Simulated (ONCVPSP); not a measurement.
# An ONCV potential for germanium, from input to tests

Aim: build the potential from the settings below, then test how well it stands in for the atom: other configurations, scattering, ghost states and the plane-wave cutoff that it needs.

Method: ONCVPSP 4.0.1.1 (patched build), PBEsol, scalar-relativistic.

15 further runs of the same task are left out: 1 that didn't finish, 14 set aside as unsound or not needed.

## Step 1: The design

Typed settings, in words:

```
element                 : germanium (Ge, Z = 32)
type                    : optimised norm-conserving Vanderbilt (ONCV)
frozen core             : [Ne] 3s2
valence charge          : 20
reference configuration : 3p6 3d10 4s2 4p2
partial waves           : 4s: rc 1.50 bohr, ncon 4, nbas 7, qcut 4.9 1/bohr, 2 projectors, debl 0.6 Ha; 3p+4p: rc 1.05 bohr, ncon 4, nbas 7, qcut 16.1 1/bohr, 2 projectors; 3d: rc 1.25 bohr, ncon 4, nbas 9, qcut 13.3 1/bohr, 2 projectors, debl 2.5 Ha
local potential         : polynomial inside 1.05 bohr (lpopt 5, dvloc0 0 Ha)
core correction         : Teter function fitted to the true core (icmod 2), fcfact 0.7
```

The outer shells as boxes (Hund's rule for the drawing; the calculation is spin-unpolarised):

```
[Ne] core
3s [↑↓]
3p [↑↓][↑↓][↑↓]
3d [↑↓][↑↓][↑↓][↑↓][↑↓]
4s [↑↓]
4p [↑ ][↑ ][  ]
```

The nodes and maxima of the atom's own shells, from an earlier all-electron run, set the scale for the radii.

All-electron outer shells of the reference configuration (PBEsol, scalar-relativistic, ld1.x):

| shell | level (eV) | outermost node (bohr) | outermost maximum (bohr) |
| --- | --- | --- | --- |
| 2p | -1198.08 | – | 0.14 |
| 3s | -168.12 | 0.26 | 0.54 |
| 3p | -115.43 | 0.23 | 0.54 |
| 3d | -29.31 | – | 0.50 |
| 4s | -11.74 | 0.77 | 1.75 |
| 4p | -3.90 | 0.82 | 2.22 |

## Step 2: Generating the potential

Input file Ge.dat:

```
# ATOM AND REFERENCE CONFIGURATION
# atsym  z   nc   nv     iexc    psfile
  Ge 32.00    4    4  -116133      upf
#
#   n    l    f
    1    0    2.00
    2    0    2.00
    2    1    6.00
    3    0    2.00
    3    1    6.00
    3    2   10.00
    4    0    2.00
    4    1    2.00
#
# PSEUDOPOTENTIAL AND OPTIMIZATION
# lmax
    2
#
#   l,   rc,      ep,       ncon, nbas, qcut
    0    1.50    0.00    4    7    4.90
    1    1.05    0.00    4    7   16.10
    2    1.25    0.00    4    9   13.30
#
# LOCAL POTENTIAL
# lloc, lpopt,  rc(5),   dvloc0
    4    5    1.05    0.00
#
# VANDERBILT-KLEINMAN-BYLANDER PROJECTORs
# l, nproj, debl
    0    2    0.60
    1    2    2.00
    2    2    2.50
#
# MODEL CORE CHARGE
# icmod, fcfact, rcfact
    2    0.70    0.70
#
# LOG DERIVATIVE ANALYSIS
# epsh1, epsh2, depsh
   -6.00    5.00    0.04
#
# OUTPUT GRID
# rlmax, drl
    6.00    0.01
#
# TEST CONFIGURATIONS
# ncnf
    4
# nvcnf
#   n    l    f
    4
    3    1    6.00
    3    2   10.00
    4    0    2.00
    4    1    1.00
#
    4
    3    1    6.00
    3    2   10.00
    4    0    2.00
    4    1    0.00
#
    4
    3    1    6.00
    3    2   10.00
    4    0    1.00
    4    1    0.00
#
    4
    3    1    6.00
    3    2   10.00
    4    0    1.00
    4    1    2.00
#
```

Run with:

```console
$ oncvpsp.x < Ge.dat > Ge.out
```

Output in Ge.out (without the consistency checks and plot data):

```text
ONCVPSP  (Optimized Norm-Conservinng Vanderbilt PSeudopotential)
scalar-relativistic version 4.0.1.1, modified

#   n    l    f        energy (Ha)
    1    0    2.00    -4.0247926E+02
    2    0    2.00    -5.0369946E+01
    2    1    6.00    -4.4028549E+01
    3    0    2.00    -6.1781554E+00
    3    1    6.00    -4.2418163E+00
    3    2   10.00    -1.0772108E+00
    4    0    2.00    -4.3157489E-01
    4    1    2.00    -1.4321623E-01

Reference configufation results
  iterations    26
  all-electron total energy (Ha)   -2.09729404D+03

Begin loop to  construct optimized pseudo wave functions
and semi-local pseudopoentials for all angular momenta

   Wellstate for l =  0  n =  5
     eigenvalue =   0.1684
     asymptotic potential =   0.6684
     half-point radius =  6.9830

Calculating optimized projector #   1

 for l=   0

    Fraction of norm inside rc  0.221782
    Optimizing pswf for qcut=   4.91 a_B^-1,  ecut=  12.04 Ha
    Residual kinetic energy error=  2.02D-04 Ha

    Energy error per electron        Cutoff
         Ha          eV             Ha
         0.01000     0.27211        6.03
         0.00100     0.02721        8.75
         0.00010     0.00272       39.74
         0.00001     0.00027       56.58

Calculating optimized projector #   2

 for l=   0

    Fraction of norm inside rc  0.064442
    Optimizing pswf for qcut=   4.91 a_B^-1,  ecut=  12.04 Ha
    Residual kinetic energy error=  9.71D-05 Ha

    Energy error per electron        Cutoff
         Ha          eV             Ha
         0.01000     0.27211        5.63
         0.00100     0.02721        9.00
         0.00010     0.00272       12.01
         0.00001     0.00027       65.29

Calculating optimized projector #   1

 for l=   1

    Fraction of norm inside rc  0.925193
    Optimizing pswf for qcut=  16.11 a_B^-1,  ecut= 129.80 Ha
    Residual kinetic energy error=  3.76D-08 Ha

    Energy error per electron        Cutoff
         Ha          eV             Ha
         0.01000     0.27211       50.48
         0.00100     0.02721       64.20
         0.00010     0.00272       76.37
         0.00001     0.00027       86.33

Calculating optimized projector #   2

 for l=   1

    Fraction of norm inside rc  0.024419
    Optimizing pswf for qcut=  16.11 a_B^-1,  ecut= 129.80 Ha
    Residual kinetic energy error=  1.14D-09 Ha

    Energy error per electron        Cutoff
         Ha          eV             Ha
         0.01000     0.27211       32.45
         0.00100     0.02721       47.71
         0.00010     0.00272       61.40
         0.00001     0.00027       73.17

   Wellstate for l =  2  n =  5
     eigenvalue =   1.4228
     asymptotic potential =   1.9228
     half-point radius =  4.0292

Calculating optimized projector #   1

 for l=   2

    Fraction of norm inside rc  0.901173
    Optimizing pswf for qcut=  13.31 a_B^-1,  ecut=  88.61 Ha
    Residual kinetic energy error=  1.68D-06 Ha

    Energy error per electron        Cutoff
         Ha          eV             Ha
         0.01000     0.27211       60.31
         0.00100     0.02721       69.95
         0.00010     0.00272       77.61
         0.00001     0.00027       83.49

Calculating optimized projector #   2

 for l=   2

    Fraction of norm inside rc  0.048650
    Optimizing pswf for qcut=  13.31 a_B^-1,  ecut=  88.61 Ha
    Residual kinetic energy error=  2.07D-06 Ha

    Energy error per electron        Cutoff
         Ha          eV             Ha
         0.01000     0.27211       53.20
         0.00100     0.02721       66.26
         0.00010     0.00272       75.91
         0.00001     0.00027       83.47

Construct Vanderbilt / Kleinmman-Bylander projectors

B matrix Hermiticity error, ll=   0
   1   2    2.2677E-05

  Orthonormal projector coefficients -6.2594E+01  4.8433E+00

B matrix Hermiticity error, ll=   1
   1   2    4.7546E-04

  Orthonormal projector coefficients -5.2198E+00 -4.2193E-01

B matrix Hermiticity error, ll=   2
   1   2   -2.8027E-04

  Orthonormal projector coefficients -1.4447E+01 -4.3552E+00

Model core correction analysis
  based on d2Exc/dn_idn_j

d2excae - all-electron derivatives

   -4.166248D-02   -3.416317D-02   -3.172959D-03   -1.433606D-03
   -3.416333D-02   -3.319715D-02   -6.060385D-03   -2.761539D-03
   -3.172854D-03   -6.059872D-03   -3.190151D-02   -2.442853D-02
   -1.433608D-03   -2.761451D-03   -2.442777D-02   -2.641471D-02

d2excps - pseudofunction derivatives with no core correction

   -4.917197D-02   -3.953845D-02   -2.556882D-03   -1.810239D-03
   -3.953864D-02   -3.724125D-02   -5.915552D-03   -2.817028D-03
   -2.556769D-03   -5.915031D-03   -3.208268D-02   -2.439714D-02
   -1.810277D-03   -2.816943D-03   -2.439643D-02   -2.643415D-02

rms 2nd derivative error    2.868590E-03

amplitude prefactor, scale prefactor
    7.4600    1.2881

d2excps - pseudofunction derivatives with core correction

   -4.373143D-02   -3.789525D-02   -2.550095D-03   -1.551077D-03
   -3.789532D-02   -3.665972D-02   -5.914487D-03   -2.738756D-03
   -2.549982D-03   -5.913967D-03   -3.208269D-02   -2.439676D-02
   -1.551086D-03   -2.738670D-03   -2.439605D-02   -2.642187D-02

rms 2nd derivative error    1.677202E-03

Pseudoatom total energy -223.932326

Diagnostic tests using Vanderbilt-Kleinman-Bylander pseudopotentials
  1 or more projectors used as specified by nproj input data

   l    rcore       rmatch      e in        delta e   norm test  slope test

   0   1.5022667   1.5478788  -0.4315749   0.0000002   1.0000275   1.0000043
run_diag: lschvkbbe ERROR   2   1   0  60  1.68425124E-01  1.01582611E-01
   0   1.5022667   1.5478788   0.1684251  -0.0668425   0.0364076   0.0480273

   1   1.0555193   1.0875672  -4.2418163  -0.0000430   1.0003132   1.0003157
   1   1.0555193   1.0875672  -0.1432162   0.0000117   1.0000864   1.0000858

   2   1.2554737   1.2935926  -1.0772108  -0.0000077   1.0001992   1.0002194
   2   1.2554737   1.2935926   1.4227892   0.0000495   1.0002795   1.0002795

 Testing for bound ghosts
   n   l    E NL Schr. Eq   E Basis Diag.   E Cutoff

       0                      -41.458860     82.36  WARNING - GHOST(-)
       0                       -1.714891     82.36  WARNING - GHOST(-)
   1   0       -0.431575       -0.413552     82.36

   2   1       -4.241859       -4.241847    200.89
   3   1       -0.143205        0.186831    200.89

   3   2       -1.077219       -1.076925    281.75

 Testing for highly-localized positive-energy ghosts
       l    <radius>/rc     E Basis Diag.   E Cutoff

       0        0.971626       31.650772     82.36  WARNING - GHOST(+)

Test configuration 0

   n   l     f        eae           eps        diff
   1   0  2.0000 -402.47925915
   2   0  2.0000  -50.36994596
   2   1  6.0000  -44.02854919
   3   0  2.0000   -6.17815540
   3   1  6.0000   -4.24181632   -4.24185932   -4.30D-05
   3   2 10.0000   -1.07721084   -1.07721858   -7.74D-06
   4   0  2.0000   -0.43157489   -0.43157468    2.01D-07
   4   1  2.0000   -0.14321623   -0.14320455    1.17D-05

    Total energies and differences
      AE_ref= -2.09729404D+03  AE_tst= -2.09729404D+03  dif=  0.00D+00
      PS_ref= -2.23932326D+02  PS_tst= -2.23932326D+02  dif=  3.98D-13
      PSP excitation error= -3.98D-13

Test configuration 1

   n   l     f        eae           eps        diff
   1   0  2.0000 -402.81481964
   2   0  2.0000  -50.70273372
   2   1  6.0000  -44.36169648
   3   0  2.0000   -6.51055147
   3   1  6.0000   -4.57423367   -4.57578559   -1.55D-03
   3   2 10.0000   -1.40889149   -1.40986450   -9.73D-04
   4   0  2.0000   -0.73106627   -0.73098870    7.76D-05
   4   1  1.0000   -0.41368296   -0.41368752   -4.56D-06

    Total energies and differences
      AE_ref= -2.09729404D+03  AE_tst= -2.09702014D+03  dif=  2.74D-01
      PS_ref= -2.23932326D+02  PS_tst= -2.23658395D+02  dif=  2.74D-01
      PSP excitation error= -3.01D-05

Test configuration 2

   n   l     f        eae           eps        diff
   1   0  2.0000 -403.22436181
   2   0  2.0000  -51.10592045
   2   1  6.0000  -44.76566347
   3   0  2.0000   -6.91266269
   3   1  6.0000   -4.97630339   -4.98021288   -3.91D-03
   3   2 10.0000   -1.80910453   -1.81162284   -2.52D-03
   4   0  2.0000   -1.07613442   -1.07591689    2.18D-04

    Total energies and differences
      AE_ref= -2.09729404D+03  AE_tst= -2.09645239D+03  dif=  8.42D-01
      PS_ref= -2.23932326D+02  PS_tst= -2.23090547D+02  dif=  8.42D-01
      PSP excitation error= -1.33D-04

Test configuration 3

   n   l     f        eae           eps        diff
   1   0  2.0000 -403.75293915
   2   0  2.0000  -51.62171909
   2   1  6.0000  -45.28256486
   3   0  2.0000   -7.42891696
   3   1  6.0000   -5.49206982   -5.48949336    2.58D-03
   3   2 10.0000   -2.31953567   -2.31829612    1.24D-03
   4   0  1.0000   -1.48424128   -1.48424961   -8.33D-06

    Total energies and differences
      AE_ref= -2.09729404D+03  AE_tst= -2.09517392D+03  dif=  2.12D+00
      PS_ref= -2.23932326D+02  PS_tst= -2.21812031D+02  dif=  2.12D+00
      PSP excitation error= -1.74D-04

Test configuration 4

   n   l     f        eae           eps        diff
   1   0  2.0000 -402.88101213
   2   0  2.0000  -50.76628728
   2   1  6.0000  -44.42521764
   3   0  2.0000   -6.57627543
   3   1  6.0000   -4.63972909   -4.63416424    5.56D-03
   3   2 10.0000   -1.47244753   -1.46928844    3.16D-03
   4   0  1.0000   -0.76688037   -0.76729934   -4.19D-04
   4   1  2.0000   -0.44267157   -0.44259506    7.65D-05

    Total energies and differences
      AE_ref= -2.09729404D+03  AE_tst= -2.09669932D+03  dif=  5.95D-01
      PS_ref= -2.23932326D+02  PS_tst= -2.23337362D+02  dif=  5.95D-01
      PSP excitation error= -2.50D-04
```

Wall time 4.8 s (1 thread of Neoverse-V1, shared host).

Partial waves on a coarse radial grid (AE all-electron, PS pseudo):

```
r (bohr)   3d AE   3d PS    4s AE   4s PS
   0.075  0.0888  0.0112   0.0653  0.0034
   0.150  0.3631  0.0824   0.2109  0.0082
   0.225  0.6710  0.2464   0.0694  0.0160
   0.300  0.9137  0.4943  -0.1383  0.0285
   0.375  1.0668  0.7797  -0.2873  0.0470
   0.450  1.1387  1.0399  -0.3464  0.0727
   0.525  1.1495  1.2201  -0.3273  0.1062
   0.600  1.1196  1.2944  -0.2543  0.1470
   0.675  1.0647  1.2680  -0.1494  0.1939
   0.750  0.9964  1.1714  -0.0301  0.2455
   0.825  0.9219  1.0427   0.0918  0.3002
   0.900  0.8462  0.9134   0.2086  0.3564
   0.975  0.7721  0.8012   0.3158  0.4131
   1.050  0.7015  0.7103   0.4111  0.4694
   1.125  0.6352  0.6365   0.4934  0.5243
   1.200  0.5737  0.5736   0.5628  0.5766
   1.275  0.5172  0.5171   0.6199  0.6246
   1.350  0.4657  0.4656   0.6655  0.6665
   1.425  0.4188  0.4187   0.7007  0.7008
   1.500  0.3764  0.3763   0.7265  0.7265
   1.575  0.3380  0.3380   0.7441  0.7440
   1.650  0.3034  0.3034   0.7544  0.7543
   1.725  0.2723  0.2722   0.7584  0.7584
   1.800  0.2442  0.2442   0.7569  0.7569
   1.875  0.2190  0.2189   0.7508  0.7508
   1.950  0.1963  0.1963   0.7408  0.7408
```

Densities times 4π (e/bohr³); a dash where the program caps the true core:

```
r (bohr)  pseudo valence  true core  model core
   0.075           5.933          –       580.4
   0.225           47.97      569.7       258.5
   0.375           93.78      45.85       43.84
   0.525           91.97      15.98       1.543
   0.675           55.17      7.191    0.008767
   0.825           24.69      2.745   0.0004881
   0.975           10.48     0.9511   0.0004074
   1.125           5.017     0.3144   5.344e-05
   1.275           2.774     0.1015   2.743e-07
   1.425           1.733    0.03236           0
   1.575           1.194     0.0103           0
   1.725          0.8775    0.00326           0
   1.875          0.6698   0.001035           0
```

## Step 3: The configuration tests of the same run

The tests as a table, with energies relative to 3p6 3d10 4s2 4p2.

| valence configuration | charge | ΔE all-electron (eV) | error AE − PS (meV) |
| --- | --- | --- | --- |
| 3p6 3d10 4s2 4p1 | +1 | 7.453 | -0.8 |
| 3p6 3d10 4s2 4p0 | +2 | 22.902 | -3.6 |
| 3p6 3d10 4s1 4p0 | +3 | 57.691 | -4.7 |
| 3p6 3d10 4s1 4p2 | +1 | 16.183 | -6.8 |

## Step 4: Does it scatter like the atom?

Taken from the files of the generation run. The phase is arctan(r·R′/R) of the radial function R, unwrapped, with energies in Ha. A pole is an energy at which the radial function vanishes at the test radius. The pseudo phase is shifted by a multiple of π to meet the all-electron one at the reference energy. Levels narrower than the energy grid can be missing from the poles. The last column is the largest difference on the grid between −0.5 and +0.5 Ha.

| channel | radius (bohr) | reference (Ha) | poles AE | poles PS | window around the reference with phases within 0.05 rad (Ha) | largest difference near zero (rad) |
| --- | --- | --- | --- | --- | --- | --- |
| s | 1.52 | -0.43 | 3.87 | -1.70, 4.05 | above -1.6 | 0.000 |
| p | 1.07 | -0.14 | -3.19 | -3.19 | the whole range | 0.000 |
| d | 1.27 | -1.08 | -0.51 | -0.51 | the whole range | 0.000 |

Phases (rad) along the scan:

```
E (Ha)    d AE    d PS    p AE    p PS
 -5.96   1.266   1.266   0.510   0.510
 -5.40   1.243   1.243  -0.139  -0.139
 -4.84   1.214   1.214  -0.883  -0.883
 -4.28   1.176   1.176  -1.272  -1.272
 -3.72   1.121   1.122  -1.463  -1.463
 -3.16   1.037   1.037  -1.576  -1.576
 -2.60   0.879   0.879  -1.655  -1.655
 -2.04   0.482   0.482  -1.717  -1.717
 -1.48  -0.607  -0.606  -1.772  -1.772
 -0.92  -1.356  -1.356  -1.826  -1.826
 -0.36  -1.625  -1.625  -1.882  -1.882
  0.20  -1.779  -1.779  -1.944  -1.944
  0.76  -1.911  -1.911  -2.019  -2.019
  1.32  -2.061  -2.061  -2.114  -2.114
  1.88  -2.275  -2.274  -2.240  -2.239
  2.44  -2.622  -2.621  -2.415  -2.414
  3.00  -3.155  -3.152  -2.663  -2.662
  3.56  -3.693  -3.688  -2.995  -2.995
  4.12  -4.042  -4.038  -3.370  -3.369
  4.68  -4.246  -4.242  -3.700  -3.699
```

## Step 5: Plane-wave cutoff and ghosts

Read off the output, the cutoffs (Ha) at which the residual kinetic energy of the hardest occupied pseudo-wave falls to 1 and 0.1 mHa per electron: 70 Ha and 78 Ha.

The program's own ghost test: GHOST(-) flagged for s at -1128.2 eV, s at -46.7 eV; GHOST(+) flagged for s at 861.3 eV.

Cutoff (Ha) at which the first wave of each channel reaches a given error (Ha per electron):

```
  error     s     p     d
1.0e-02   6.0  50.5  60.3
3.2e-03   7.4  57.3  65.4
1.0e-03   8.8  64.2  69.9
3.2e-04  10.3  70.4  74.0
1.0e-04  39.7  76.4  77.6
3.2e-05  50.7  81.8  80.6
1.0e-05  56.6  86.3  83.5
```

## Step 6: Results

| quantity | value |
| --- | --- |
| cutoffs for 1 and 0.1 mHa per electron, occupied waves | 70 Ha and 78 Ha |
| bound ghosts | s at -1128.15 eV, s at -46.66 eV |
| GHOST(+) flags | s at 861 eV |
| largest test error (AE − PS) | -6.8 meV, for 3p6 3d10 4s1 4p2 |
| largest phase difference near zero energy, channels read | 0.000 rad |
| rms error of d²Exc/dn², without and with the model core | 2.87 and 1.68 mHa |

A bound ghost (s) makes it unfit for use: electrons can fall into a state that the atom doesn't have. The worst unpolarised test, 3p6 3d10 4s1 4p2, is off by 6.8 meV on 16.2 eV; by total energies transferability rates as good. Atomic tests can pass in spite of a ghost, since they solve only for the levels asked. By its cutoff, 70 Ha for the looser tolerance, it is very hard. Near zero energy the phases of the channels with partial waves agree within 0.001 rad. The pseudo curves have a pole with no partner nearby in the atom's: s at -1.70 Ha. The program also flags highly localised states, GHOST(+) (s). These are tests on the free atom; a crystal test is still owed.
